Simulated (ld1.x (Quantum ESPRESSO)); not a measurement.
# Pseudopotential generation for Au: PAW, LDA (PW92)

Aim: build the potential from the settings below, then test how well it stands in for the atom: other configurations, scattering, ghost states and the plane-wave cutoff that it needs.

Program: ld1.x (Quantum ESPRESSO) 7.5. Reference atom: LDA (PW92), scalar-relativistic, spherical and spin-unpolarised. All values are calculated.

## (1) The atom and the settings

The settings as typed:

* element: gold (Au, Z = 79)
* type: PAW
* frozen core: [Kr] 4d10 4f14
* valence charge: 19
* reference configuration: 5s2 5p6 5d10 6s1 6p0
* partial waves: 5s (bound): rcut 1.20, rcutus 1.35 bohr; 6s (bound): rcut 1.20, rcutus 1.35 bohr; 5p (bound): rcut 1.90, rcutus 2.20 bohr; 6p (bound, empty): rcut 1.90, rcutus 2.20 bohr; 5d (bound): rcut 1.35, rcutus 1.90 bohr; 5d channel at 0.1 Ry: rcut 1.35, rcutus 1.90 bohr
* local potential: all-electron potential smoothed inside 1.90 bohr (lloc = -1)
* core correction: not asked for
* augmentation charge: BESSEL, radius 1.15 bohr

The nodes and maxima of the atom's own shells, from an earlier all-electron run, set the scale for the radii.

All-electron outer shells of the reference configuration (LDA (PW92), scalar-relativistic, ld1.x):

```csv
shell,level (eV),outermost node (bohr),outermost maximum (bohr)
4d,-325.87,0.20,0.41
5s,-108.78,0.48,0.84
4f,-81.58,–,0.37
5p,-60.06,0.52,0.96
5d,-7.12,0.56,1.21
6s,-6.08,1.11,2.32
6p,-0.88,1.32,3.51
```

## (2) The generation run

Input file Au.in:

```
 &input
   title='Au', zed=79., rel=1, dft='PW', iswitch=3,
   config='[Xe] 4f14 5d10 6s1 6p0',
   nld=3, rlderiv=2.40, eminld=-10.0, emaxld=5.0, deld=0.04
 /
 &inputp
   pseudotype=3, lpaw=.true., tm=.true., lloc=-1, rcloc=1.90,
   nlcc=.false.,
   which_augfun='BESSEL', rmatch_augfun=1.15,
   file_pseudopw='Au.UPF', file_wfcaegen='ae.wfc', file_wfcncgen='nc.wfc', file_beta='beta', file_chi='chi', file_wfcusgen='us.wfc'
 /
6
5S  1  0   2.00   0.00  1.20  1.35  0.0
6S  2  0   1.00   0.00  1.20  1.35  0.0
5P  2  1   6.00   0.00  1.90  2.20  0.0
6P  3  1   0.00   0.00  1.90  2.20  0.0
5D  3  2  10.00   0.00  1.35  1.90  0.0
5D  3  2   0.00   0.10  1.35  1.90  0.0
 &test
   configts(1)='5s2 5p6 5d10 6s1 6p0'
 /
```

The run is started by

```bash
$ ld1.x < Au.in > Au.out
```

The output, Au.out (without the banner and most projector matrices):

```text
     Program LD1 v.7.5
     --------------------------- All-electron run ----------------------------

     Au
     scalar relativistic calculation

     atomic number is 79.00
     dft =PW   lsd =0 sic =0 latt =0  beta=0.20 tr2=1.0E-14
     Exchange-correlation= PW
                           (   1   4   0   0   0   0   0)
     mesh =1279 r(mesh) = 100.03820 a.u. xmin = -7.00 dx = 0.01250
     1 Ry =  13.60569312 eV, c = 137.03599908

     n l     nl                  e(Ry)          e(Ha)          e(eV)
     1 0     1S 1( 2.00)     -5933.0776     -2966.5388    -80723.6326
     2 0     2S 1( 2.00)     -1046.9154      -523.4577    -14244.0102
     2 1     2P 1( 6.00)      -905.3116      -452.6558    -12317.3925
     3 0     3S 1( 2.00)      -247.0738      -123.5369     -3361.6107
     3 1     3P 1( 6.00)      -206.0129      -103.0064     -2802.9481
     4 0     4S 1( 2.00)       -53.5786       -26.7893      -728.9746
     4 1     4P 1( 6.00)       -40.1122       -20.0561      -545.7540
     3 2     3D 1(10.00)      -162.1069       -81.0534     -2205.5763
     5 0     5S 1( 2.00)        -7.9950        -3.9975      -108.7775
     5 1     5P 1( 6.00)        -4.4144        -2.2072       -60.0606
     4 2     4D 1(10.00)       -23.9508       -11.9754      -325.8666
     4 3     4F 1(14.00)        -5.9962        -2.9981       -81.5821
     5 2     5D 1(10.00)        -0.5230        -0.2615        -7.1158
     6 0     6S 1( 1.00)        -0.4471        -0.2235        -6.0828
     6 1     6P 1( 0.00)        -0.0648        -0.0324        -0.8820

     final scf error:  8.4E-15 reached in  42 iterations

     Etot =  -38002.725966 Ry,  -19001.362983 Ha, -517053.427329 eV

     Ekin =   42520.844689 Ry,   21260.422345 Ha,  578525.564175 eV
     Encl =  -94590.573415 Ry,  -47295.286707 Ha,-1286970.314209 eV
     Eh   =   14770.611465 Ry,    7385.305732 Ha,  200964.406832 eV
     Exc  =    -703.608706 Ry,    -351.804353 Ha,   -9573.084126 eV

     normalization and overlap integrals

     s(1S/1S) =  1.000000  <r> =   0.0169  <r2> =    0.0004  r(max) =   0.0104
     s(2S/2S) =  1.000000  <r> =   0.0712  <r2> =    0.0060  r(max) =   0.0604
     s(2P/2P) =  1.000000  <r> =   0.0643  <r2> =    0.0050  r(max) =   0.0501
     s(3S/3S) =  1.000000  <r> =   0.1840  <r2> =    0.0387  r(max) =   0.1704
     s(3P/3P) =  1.000000  <r> =   0.1852  <r2> =    0.0398  r(max) =   0.1683
     s(4S/4S) =  1.000000  <r> =   0.4073  <r2> =    0.1872  r(max) =   0.3841
     s(4P/4P) =  1.000000  <r> =   0.4339  <r2> =    0.2140  r(max) =   0.4038
     s(3D/3D) =  1.000000  <r> =   0.1677  <r2> =    0.0329  r(max) =   0.1378
     s(5S/5S) =  1.000000  <r> =   0.9258  <r2> =    0.9621  r(max) =   0.8441
     s(5P/5P) =  1.000000  <r> =   1.0720  <r2> =    1.3018  r(max) =   0.9565
     s(4D/4D) =  1.000000  <r> =   0.4586  <r2> =    0.2431  r(max) =   0.4088
     s(4F/4F) =  1.000000  <r> =   0.4987  <r2> =    0.3016  r(max) =   0.3746
     s(5D/5D) =  1.000000  <r> =   1.6213  <r2> =    3.1909  r(max) =   1.2129
     s(6S/6S) =  1.000000  <r> =   2.8370  <r2> =    9.2741  r(max) =   2.3234
     s(6P/6P) =  1.000000  <r> =   4.7729  <r2> =   27.6395  r(max) =   3.5098

     ------------------------ End of All-electron run ------------------------

     --------------------- Generating PAW atomic setup --------------------

      Generating local potential from pseudized AE potential:
      Matching radius rcloc =   1.9000

      Local pseudo, rcloc= 1.879 Estimated cut-off energy=     7.22 Ry

      Computing core charge for PAW:

       r > 0.74 : true rho core
       r < 0.74 : rho core = a sin(br)/r    a=  54.32  b=   3.64

      Integrated core pseudo-charge :  14.50
      Wfc-us  5S rcutus= 1.357  Estimated cut-off energy=    29.45 Ry
      Wfc-us  6S rcutus= 1.357  Estimated cut-off energy=    57.28 Ry
      Wfc-us  5P rcutus= 2.183  Estimated cut-off energy=    18.85 Ry
      Wfc-us  6P rcutus= 2.183  Estimated cut-off energy=    14.29 Ry
      Wfc-us  5D rcutus= 1.879  Estimated cut-off energy=    32.92 Ry
      Wfc-us  5D rcutus= 1.879  Estimated cut-off energy=    36.20 Ry

     Required augmentation: BESSEL   radius:    1.150000
     Suggested rho cutoff for augmentation:  74.58 Ry

     Estimated PAW energy = -941.459712 Ryd

     The PAW screened D coefficients
     5.21796     1.93867     0.00000     0.00000     0.00000     0.00000
     1.93867     0.57558     0.00000     0.00000     0.00000     0.00000
     0.00000     0.00000    -3.34627    -0.36219     0.00000     0.00000
     0.00000     0.00000    -0.36219     0.06336     0.00000     0.00000
     0.00000     0.00000     0.00000     0.00000    -0.73329    -0.44718
     0.00000     0.00000     0.00000     0.00000    -0.44718    -0.27002

     The PAW descreened D coefficients (US)
    -2.17806    -0.68171     0.00000     0.00000     0.00000     0.00000
    -0.68171    -0.36237     0.00000     0.00000     0.00000     0.00000
     0.00000     0.00000     8.07566     1.85699     0.00000     0.00000
     0.00000     0.00000     1.85699     0.22265     0.00000     0.00000
     0.00000     0.00000     0.00000     0.00000     1.74285     1.20099
     0.00000     0.00000     0.00000     0.00000     1.20099     0.82433

     ------------------- End of pseudopotential generation -------------------

     [... the all-electron block is printed once more ...]


     Computing logarithmic derivative in   2.39725
     Computing logarithmic derivative in   2.39725
     Computing the partial wave expansion
     R is outside the sphere for l=    0 j= 0.00
     R is outside the sphere for l=    0 j= 0.00
     R is outside the sphere for l=    1 j= 0.00
     R is outside the sphere for l=    1 j= 0.00
     R is outside the sphere for l=    2 j= 0.00
     R is outside the sphere for l=    2 j= 0.00

     ---------------------- Testing the pseudopotential ----------------------

     Au
     scalar relativistic calculation

     atomic number is 79.00   valence charge is 19.00
     dft = SLA  PW   NOGX NOGC   lsd =0 sic =0 latt =0  beta=0.20 tr2=1.0E-14
     mesh =1279 r(mesh) = 100.03820 xmin = -7.00 dx = 0.01250

     n l     nl             e AE (Ry)        e PS (Ry)    De AE-PS (Ry)
     1 0     5S   1( 2.00)       -7.99500       -7.99494       -0.00005
     2 1     5P   1( 6.00)       -4.41437       -4.41437       -0.00001
     3 2     5D   1(10.00)       -0.52300       -0.52299       -0.00001
     2 0     6S   1( 1.00)       -0.44708       -0.44708       -0.00000
     3 1     6P   1( 0.00)       -0.06483       -0.06483       -0.00000

     eps = 3.2E-15  iter =  6

     Etot =  -38002.725966 Ry,  -19001.362983 Ha, -517053.427329 eV
     Etotps =  -941.459729 Ry,    -470.729864 Ha,  -12809.212154 eV

     Ekin =     464.101908 Ry,     232.050954 Ha,    6314.428136 eV
     Encl =    -935.588497 Ry,    -467.794248 Ha,  -12729.329976 eV
     Ehrt =     233.636111 Ry,     116.818055 Ha,    3178.781223 eV
     Ecxc =    -703.609250 Ry,    -351.804625 Ha,   -9573.091537 eV

     ---------------------- End of pseudopotential test ----------------------
```

Wall time 3.5 s (1 thread of Neoverse-V1, shared host). (Generation and the later configuration tests together.)

Partial waves on a coarse radial grid (AE all-electron, PS pseudo):

```csv
r (bohr),6s AE,6s PS,5d AE,5d PS
0.110,-0.1079,-0.1827,0.2758,0.0021
0.220,0.0437,-0.3415,-0.1232,0.0161
0.330,0.1961,-0.4570,-0.4060,0.0516
0.440,0.0499,-0.5177,-0.3067,0.1139
0.550,-0.1569,-0.5210,-0.0283,0.2027
0.660,-0.2832,-0.4728,0.2675,0.3126
0.770,-0.3047,-0.3845,0.5101,0.4337
0.880,-0.2457,-0.2699,0.6817,0.5536
0.990,-0.1391,-0.1418,0.7880,0.6602
1.100,-0.0121,-0.0102,0.8423,0.7431
1.210,0.1168,0.1176,0.8587,0.7960
1.320,0.2367,0.2367,0.8488,0.8175
1.430,0.3421,0.3421,0.8218,0.8109
1.540,0.4309,0.4309,0.7842,0.7829
1.650,0.5030,0.5030,0.7408,0.7417
1.760,0.5595,0.5595,0.6947,0.6951
1.870,0.6020,0.6020,0.6481,0.6481
1.980,0.6323,0.6323,0.6022,0.6022
2.090,0.6520,0.6520,0.5580,0.5580
2.200,0.6628,0.6628,0.5160,0.5160
2.310,0.6662,0.6662,0.4764,0.4764
2.420,0.6634,0.6634,0.4393,0.4393
2.530,0.6557,0.6557,0.4048,0.4048
2.640,0.6439,0.6439,0.3727,0.3727
2.750,0.6289,0.6289,0.3431,0.3431
2.860,0.6115,0.6115,0.3156,0.3156
```

[end of part 1 of 2]
